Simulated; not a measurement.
**r2SCAN/def2-SVPD run of C3HN (cyanoacetylene)**

Aim: the electronic atomisation energy of C3HN (cyanoacetylene) at r2SCAN/def2-SVPD, from 4 runs. 

The calculation is run with an electronic-structure code.

55 further runs of the same task are left out: 7 that didn't finish, 48 set aside as unsound or not needed.

### Step 1. The structure to begin with

C3HN: 5 atoms, total charge 0, spin state singlet. SMILES: `C#CC#N`. The shape is that of a PBE0-D4/def2-TZVP optimisation.

Bond lengths: C1–C2 1.201 Å, C2–C3 1.369 Å, C3–N4 1.154 Å, C1–H5 1.066 Å. Angles: C1–C2–C3 180.0°, C2–C3–N4 180.0°, C2–C1–H5 179.9°.

### Step 2. The energy at r2SCAN/def2-SVPD

Contents of molecule.yaml:

```yaml
crystal:
  periodic: [false, false, false]
  atoms:
    - {symbol: C, position_ang: [-0.137800, 1.253000, 0.148800]}
    - {symbol: C, position_ang: [-0.000300, 0.068900, 0.002100]}
    - {symbol: C, position_ang: [0.157500, -1.280600, -0.165000]}
    - {symbol: N, position_ang: [0.291100, -2.418400, -0.305600]}
    - {symbol: H, position_ang: [-0.260600, 2.303500, 0.278300]}
basis:
  gaussian: {orbitals: def2-SVPD}
hamiltonian: {xc: r2scan}
accuracy: high
output: {orbitals: {seedname: orbitals}}
```

Started as:

```console
$ dft run molecule.yaml --threads 1 --pin off --max-ram 3480MiB --events-out events.jsonl --progress --plain --runs-dir runs
```

The log of the run:

```text
Warning: RAYON_NUM_THREADS=1 ignored (pool sized by the plan → 1); use --threads N
Functional definition: r2SCAN
  name "r2SCAN"
  parameter k0 = 0.174
  parameter k1 = 0.065
  parameter a1 = 4.9479
  exchange = r2scan_x(k0 = k0, k1 = k1, a1 = a1)
  correlation = r2scan_c
1628 factors; integrals over basis functions are off by at most 3.4e-9 eV
mean field evaluation 1: about -4603.7919 eV, gradient 4.2e1 eV
mean field evaluation 2: about -4599.1799 eV, gradient 6.1e1 eV
mean field evaluation 4: about -4608.0762 eV, gradient 4.4e0 eV
mean field evaluation 8: about -4608.1258 eV, gradient 1.9e-1 eV
mean field evaluation 16: about -4608.1259 eV, gradient 9.2e-7 eV
mean field -4608.12590686 eV, -169.3455035773 hartree, gradient 3.8e-8 eV, S^2 0.000000; 0 other end points of the search recorded, 0 dependent functions left out
reference -4608.12590783 eV, -169.3455036128 hartree; 13, 13 occupied and 75, 75 virtual orbitals, 1628 factors
Total energy: -4608.12590783 eV, -169.3455036128 hartree
```

Wall time 5.7 s (1 thread of Arm Neoverse V2, shared host); peak memory 0.22 GiB.

### Step 3. The C atom, same level

Contents of molecule.yaml:

```yaml
crystal:
  periodic: [false, false, false]
  atoms:
    - {symbol: C, position_ang: [0.000000, 0.000000, 0.000000]}
basis:
  gaussian:
    orbitals: def2-SVPD
magnetization:
  spin_polarized: true
  initial_magnetization: 2
hamiltonian:
  xc: r2scan
accuracy: high
```

Started as:

```console
$ dft run molecule.yaml --threads 1 --pin off --max-ram 3480MiB --events-out events.jsonl --progress --plain --runs-dir runs
```

The log of the run:

```text
Warning: RAYON_NUM_THREADS=1 ignored (pool sized by the plan → 1); use --threads N
Functional definition: r2SCAN
  name "r2SCAN"
  parameter k0 = 0.174
  parameter k1 = 0.065
  parameter a1 = 4.9479
  exchange = r2scan_x(k0 = k0, k1 = k1, a1 = a1)
  correlation = r2scan_c
163 factors; integrals over basis functions are off by at most 3.2e-9 eV
mean field evaluation 1: about -1028.1557 eV, gradient 4.4e0 eV
mean field evaluation 2: about -1028.2586 eV, gradient 1.4e0 eV
mean field evaluation 4: about -1028.2728 eV, gradient 9.0e-3 eV
mean field evaluation 8: about -1028.2715 eV, gradient 1.2e-3 eV
mean field evaluation 16: about -1028.0454 eV, gradient 6.0e0 eV
mean field evaluation 32: about -1028.2715 eV, gradient 2.2e-8 eV
mean field -1028.27146134 eV, -37.7882792169 hartree, gradient 4.7e-9 eV, S^2 2.006490; 2 other end points of the search recorded, 0 dependent functions left out
reference -1028.27146229 eV, -37.7882792517 hartree; 4, 2 occupied and 16, 18 virtual orbitals, 163 factors
Total energy: -1028.27146229 eV, -37.7882792517 hartree
```

Wall time 1.7 s (1 thread of Arm Neoverse V2, shared host); peak memory 0.096 GiB.

### Step 4. The H atom

Contents of job.yaml:

```yaml
crystal:
  periodic: [false, false, false]
  atoms:
    - {symbol: H, position_ang: [0.000000, 0.000000, 0.000000]}
basis:
  gaussian:
    orbitals: def2-SVPD
magnetization:
  spin_polarized: true
  initial_magnetization: 1
hamiltonian:
  xc: {name: r2SCAN}
accuracy: high
```

Run the same way, it converges to -0.49921 Eh (log not shown).

### Step 5. The N atom

Contents of run.yaml:

```yaml
basis:
  gaussian: {orbitals: def2-SVPD}
crystal:
  periodic: [false, false, false]
  atoms:
    - {symbol: N, position_ang: [0.000000, 0.000000, 0.000000]}
magnetization: {spin_polarized: true, initial_magnetization: 3}
hamiltonian: {xc: r2scan}
accuracy: high
```

Run the same way, it converges to -54.51625 Eh (log not shown).

### Step 6. Outcome

Level: r2SCAN/def2-SVPD.

| quantity | value |
| --- | --- |
| molecule: total energy | -169.34550 Eh |
| molecule: HOMO energy | -8.14 eV |
| molecule: LUMO energy | -2.45 eV |
| molecule: HOMO–LUMO gap | 5.69 eV |
| C atom: total energy | -37.78828 Eh |
| C atom: ⟨S²⟩ | 2.006 |
| H atom: total energy | -0.49921 Eh |
| H atom: ⟨S²⟩ | 0.750 |
| N atom: total energy | -54.51625 Eh |
| N atom: ⟨S²⟩ | 3.756 |
| electronic atomisation energy | 26.265 eV |

In words: Taking the molecule apart into free atoms costs 26.26 eV (2534 kJ/mol), before zero-point energy and without spin-orbit coupling.
